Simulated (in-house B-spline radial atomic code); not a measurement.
# Ts⁹⁸⁺: excited configurations

Wanted: excitation energies of Ts⁹⁸⁺ as differences of total energies (ΔSCF).

Program: in-house B-spline radial atomic code version 1. Level of theory: Dirac-Hartree-Fock, average of configuration, Fermi nucleus, basis-set limit. These are calculated values, not measurements, unless marked.

## (1) Starting point

* element: tennessine (Z = 117)
* charge: +98
* electrons: 19
* configuration: [Ar] 3d1
* Hamiltonian: Dirac-Coulomb
* nucleus: Fermi, rms radius 6.129 fm

Outer shells as boxes (Hund's rule):

[Ar] 3d1
```
[Ar] core
3d [↑ ][  ][  ][  ][  ]
```

The boxes draw the filling by Hund's rule, which heavy ions in jj coupling don't follow; these runs average over all states of the configuration.

The configuration is taken from the isoelectronic series, and need not be the lowest at this charge.

The run's settings:

```ini
Z = 117
electrons = 19.0
configuration = [Ar] 3d1
hamiltonian = dirac
method = hf
spin_polarised = False
nucleus = fermi
rms_radius = 6.128898200322215
mass_number = 294
atomic_mass = 294.21084
speed_of_light = 137.035999084
```

This reference run was done before. Its total energy is -39624.087579 hartree, and its levels are (the highest eight at most):

```tsv
orbital	occupation	energy (eV)	<r> (bohr)
2s1/2	2	-55288.1	0.03658
2p1/2	2	-54347.2	0.02788
2p3/2	4	-40131.1	0.04189
3s1/2	2	-21240.3	0.09454
3p1/2	2	-20821.2	0.08651
3p3/2	4	-16983.9	0.1085
3d3/2	0.4	-16501.1	0.09143
3d5/2	0.6	-15852.6	0.09723
```

## (2) Run with [Ne] 3s2 3p5 3d1 6s1

Changes to the settings of step 1:

```diff
@@ -2,3 +2,3 @@
 electrons = 19.0
-configuration = [Ar] 3d1
+configuration = [Ne] 3s2 3p5 3d1 6s1
 hamiltonian = dirac
```

Main fields of the result record, rounded:

```text
{
  "status": "converged",
  "scf [iteration, energy, orbital gradient]": [
    [1, -39048.878749, 26.9],
    [2, -39116.0865579, 0.825],
    [3, -39116.1648384, 0.397],
    [4, -39116.1828759, 0.191],
    [5, -39116.1882667, 0.00736],
    [6, -39116.1882754, 1.01e-05],
    [7, -39116.1882754, 1.66e-07]
  ],
  "energy [hartree]": {"total": -39116.1882754, "kinetic": 64805.4113639, "nuclear": -106550.633949, "coulomb": 2969.77493167, "exact_exchange": -340.740622011},
  "breit [hartree]": {"gaunt": 85.19843, "retardation": -7.281174, "frequency_dependence": -2.77444},
  "qed [hartree]": {"uehling": -43.05205, "wichmann_kroll": 2.77131},
  "recoil [hartree]": 0.03978051,
  "orbitals [hartree, bohr; first row names the columns]": [
    ["name", "occ", "eps", "<r>"],
    ["1s1/2", 2.0, -8372.0748, 0.0089833],
    ["2s1/2", 2.0, -2040.4593, 0.036552],
    ["2p1/2", 2.0, -2006.2044, 0.02788],
    ["2p3/2", 4.0, -1483.0007, 0.041887],
    ["3s1/2", 2.0, -786.01642, 0.094323],
    ["3p1/2", 1.6667, -771.37889, 0.086275],
    ["3p3/2", 3.3333, -629.67355, 0.10813],
    ["3d3/2", 0.4, -612.30424, 0.091093],
    ["3d5/2", 0.6, -588.30602, 0.096854],
    ["6s1/2", 1.0, -163.19277, 0.4534]
  ],
  "sum_r [bohr^k]": {"-1": 912.0994, "1": 1.555213, "2": 0.3360092},
  "energy_minus_base [hartree]": 507.899303
}
```

It took 0.64 s on 1 thread, shared host.

energy_minus_base is the energy less that of the reference run.

## (3) Configuration [Ne] 3s2 3p5 3d1 5d1

Changes to the settings of step 2:

```diff
@@ -2,3 +2,3 @@
 electrons = 19.0
-configuration = [Ne] 3s2 3p5 3d1 6s1
+configuration = [Ne] 3s2 3p5 3d1 5d1
 hamiltonian = dirac
```

Main fields:

```text
{
  "status": "converged",
  "scf [iteration, energy, orbital gradient]": [
    [1, -39092.6110575, 26.9],
    [2, -39160.0725397, 4.41],
    [3, -39160.0963967, 1.84],
    [4, -39160.1070684, 0.715],
    [5, -39160.1181185, 0.23],
    [6, -39160.118166, 0.0161],
    [7, -39160.1180667, 0.0478],
    [8, -39160.1180836, 0.00441],
    [9, -39160.1180841, 0.00337],
    [10, -39160.1180842, 0.00119],
    [11, -39160.1180842, 5.19e-05],
    [12, -39160.1180842, 1.81e-05],
    [13, -39160.1180842, 3.37e-06],
    [14, -39160.1180842, 3.04e-07]
  ],
  "energy [hartree]": {"total": -39160.1180842, "kinetic": 64797.7745397, "nuclear": -106605.857705, "coulomb": 2988.68246409, "exact_exchange": -340.717383111},
  "breit [hartree]": {"gaunt": 85.18863, "retardation": -7.291299, "frequency_dependence": -2.778212},
  "qed [hartree]": {"uehling": -42.96596, "wichmann_kroll": 2.766403},
  "recoil [hartree]": 0.03970062,
  "orbitals [hartree, bohr; first row names the columns]": [
    ["name", "occ", "eps", "<r>"],
    ["1s1/2", 2.0, -8371.0665, 0.0089832],
    ["2s1/2", 2.0, -2039.2858, 0.036554],
    ["2p1/2", 2.0, -2005.0828, 0.02788],
    ["2p3/2", 4.0, -1481.8634, 0.041889],
    ["3s1/2", 2.0, -784.99836, 0.094346],
    ["3p1/2", 1.6667, -770.3703, 0.086291],
    ["3p3/2", 3.3333, -628.72594, 0.10816],
    ["3d3/2", 0.4, -603.58511, 0.09212],
    ["3d5/2", 0.6, -579.02605, 0.098229],
    ["5d3/2", 0.4, -217.87285, 0.32063],
    ["5d5/2", 0.6, -213.5501, 0.329]
  ],
  "sum_r [bohr^k]": {"-1": 912.5682, "1": 1.428877, "2": 0.2272158},
  "energy_minus_base [hartree]": 463.969494
}
```

It took 1.1 s on 1 thread, shared host.

## (4) Run with [Ar] 7s1

Changes to the settings of step 3:

```diff
@@ -2,3 +2,3 @@
 electrons = 19.0
-configuration = [Ne] 3s2 3p5 3d1 5d1
+configuration = [Ar] 7s1
 hamiltonian = dirac
```

Main fields:

```text
{
  "status": "converged",
  "scf [iteration, energy, orbital gradient]": [
    [1, -39083.5976966, 23.0],
    [2, -39148.8646903, 0.535],
    [3, -39148.9213109, 0.259],
    [4, -39148.9344982, 0.125],
    [5, -39148.9384992, 0.00406],
    [6, -39148.9385041, 1.36e-05],
    [7, -39148.9385041, 2.54e-07]
  ],
  "energy [hartree]": {"total": -39148.9385041, "kinetic": 65030.7169795, "nuclear": -106796.755251, "coulomb": 2967.77597541, "exact_exchange": -350.676207575},
  "breit [hartree]": {"gaunt": 86.15678, "retardation": -7.361037, "frequency_dependence": -2.856411},
  "qed [hartree]": {"uehling": -43.12696, "wichmann_kroll": 2.778148},
  "recoil [hartree]": 0.03947213,
  "orbitals [hartree, bohr; first row names the columns]": [
    ["name", "occ", "eps", "<r>"],
    ["1s1/2", 2.0, -8370.9248, 0.0089846],
    ["2s1/2", 2.0, -2041.2495, 0.036561],
    ["2p1/2", 2.0, -2006.7775, 0.02787],
    ["2p3/2", 4.0, -1484.0049, 0.041856],
    ["3s1/2", 2.0, -787.45723, 0.094307],
    ["3p1/2", 2.0, -772.28291, 0.086277],
    ["3p3/2", 4.0, -630.38545, 0.10815],
    ["7s1/2", 1.0, -116.89374, 0.63355]
  ],
  "sum_r [bohr^k]": {"-1": 914.2044, "1": 1.741582, "2": 0.5561287},
  "energy_minus_base [hartree]": 475.149075
}
```

Wall time 0.36 s (1 thread, shared host).

## (5) Run with [Ar] 7f1

Changes to the settings of step 4:

```diff
@@ -2,3 +2,3 @@
 electrons = 19.0
-configuration = [Ar] 7s1
+configuration = [Ar] 7f1
 hamiltonian = dirac
```

Main fields:

```text
{
  "status": "converged",
  "scf [iteration, energy, orbital gradient]": [
    [1, -39068.744986, 23.0],
    [2, -39134.1233141, 0.535],
    [3, -39134.1781111, 0.259],
    [4, -39134.190889, 0.126],
    [5, -39134.1947723, 0.00398],
    [6, -39134.1947768, 1.41e-05],
    [7, -39134.1947768, 2.45e-07]
  ],
  "energy [hartree]": {"total": -39134.1947768, "kinetic": 64980.2156796, "nuclear": -106729.986919, "coulomb": 2966.05790015, "exact_exchange": -350.48143717},
  "breit [hartree]": {"gaunt": 86.06669, "retardation": -7.347916, "frequency_dependence": -2.85764},
  "qed [hartree]": {"uehling": -43.07588, "wichmann_kroll": 2.775243},
  "recoil [hartree]": 0.03945934,
  "orbitals [hartree, bohr; first row names the columns]": [
    ["name", "occ", "eps", "<r>"],
    ["1s1/2", 2.0, -8371.1777, 0.0089845],
    ["2s1/2", 2.0, -2041.3355, 0.03656],
    ["2p1/2", 2.0, -2006.9186, 0.027869],
    ["2p3/2", 4.0, -1484.0901, 0.041854],
    ["3s1/2", 2.0, -787.47124, 0.09431],
    ["3p1/2", 2.0, -772.31969, 0.086275],
    ["3p3/2", 4.0, -630.41566, 0.10815],
    ["7f5/2", 0.42857, -102.57308, 0.6613],
    ["7f7/2", 0.57143, -101.83266, 0.6668]
  ],
  "sum_r [bohr^k]": {"-1": 913.6318, "1": 1.772467, "2": 0.606876},
  "energy_minus_base [hartree]": 489.892802
}
```

Wall time 0.55 s (1 thread, shared host).

## (6) [Ar] 6s1

Changes to the settings of step 5:

```diff
@@ -2,3 +2,3 @@
 electrons = 19.0
-configuration = [Ar] 7f1
+configuration = [Ar] 6s1
 hamiltonian = dirac
```

Main fields:

```text
{
  "status": "converged",
  "scf [iteration, energy, orbital gradient]": [
    [1, -39130.0226459, 23.0],
    [2, -39195.1800659, 0.534],
    [3, -39195.2376393, 0.259],
    [4, -39195.2510395, 0.125],
    [5, -39195.2551015, 0.0041],
    [6, -39195.2551065, 1.36e-05],
    [7, -39195.2551065, 2.56e-07]
  ],
  "energy [hartree]": {"total": -39195.2551065, "kinetic": 65100.9913846, "nuclear": -106927.37764, "coulomb": 2982.02188958, "exact_exchange": -350.890741017},
  "breit [hartree]": {"gaunt": 86.22249, "retardation": -7.371115, "frequency_dependence": -2.855134},
  "qed [hartree]": {"uehling": -43.15955, "wichmann_kroll": 2.780001},
  "recoil [hartree]": 0.03954744,
  "orbitals [hartree, bohr; first row names the columns]": [
    ["name", "occ", "eps", "<r>"],
    ["1s1/2", 2.0, -8370.011, 0.0089846],
    ["2s1/2", 2.0, -2040.444, 0.036561],
    ["2p1/2", 2.0, -2005.9348, 0.027871],
    ["2p3/2", 4.0, -1483.2011, 0.041857],
    ["3s1/2", 2.0, -786.74905, 0.094312],
    ["3p1/2", 2.0, -771.55015, 0.086284],
    ["3p3/2", 4.0, -629.68276, 0.10816],
    ["6s1/2", 1.0, -163.21056, 0.45336]
  ],
  "sum_r [bohr^k]": {"-1": 915.322, "1": 1.561472, "2": 0.3376487},
  "energy_minus_base [hartree]": 428.832472
}
```

Wall time 0.35 s (1 thread, shared host).

## (7) All configurations in order

| net move | configuration | energy above the reference (eV) | largest <r> (bohr) |
| --- | --- | --- | --- |
| 3d → 6s | [Ar] 6s1 | 11669.1 | 0.453 |
| 3p → 5d | [Ne] 3s2 3p5 3d1 5d1 | 12625.3 | 0.329 |
| 3d → 7s | [Ar] 7s1 | 12929.5 | 0.634 |
| 3d → 7f | [Ar] 7f1 | 13330.7 | 0.667 |
| 3p → 6s | [Ne] 3s2 3p5 3d1 6s1 | 13820.6 | 0.453 |

Quantum defects of the promoted electron, δ = n − ζ/√(−2ε) with ζ = 99 and ε its orbital energy in hartree:

| promotion | δ |
| --- | --- |
| 3d → 6s | 0.520 |
| 3p → 5d | 0.229 |
| 3d → 7s | 0.525 |
| 3d → 7f | 0.074 |
| 3p → 6s | 0.520 |

**Reading.** At the bottom stands 3d → 6s (11669.1 eV), at the top 3p → 6s (13820.6 eV). Of those tabulated, the defect is largest for 7s (0.53) and least for 7f (0.07); at this charge much of the defect is relativistic. Two partly filled shells share a symmetry and can mix in the average, which may lower the energy, for: 3p → 5d. These are averages over configurations, without correlation, not spectroscopic levels.
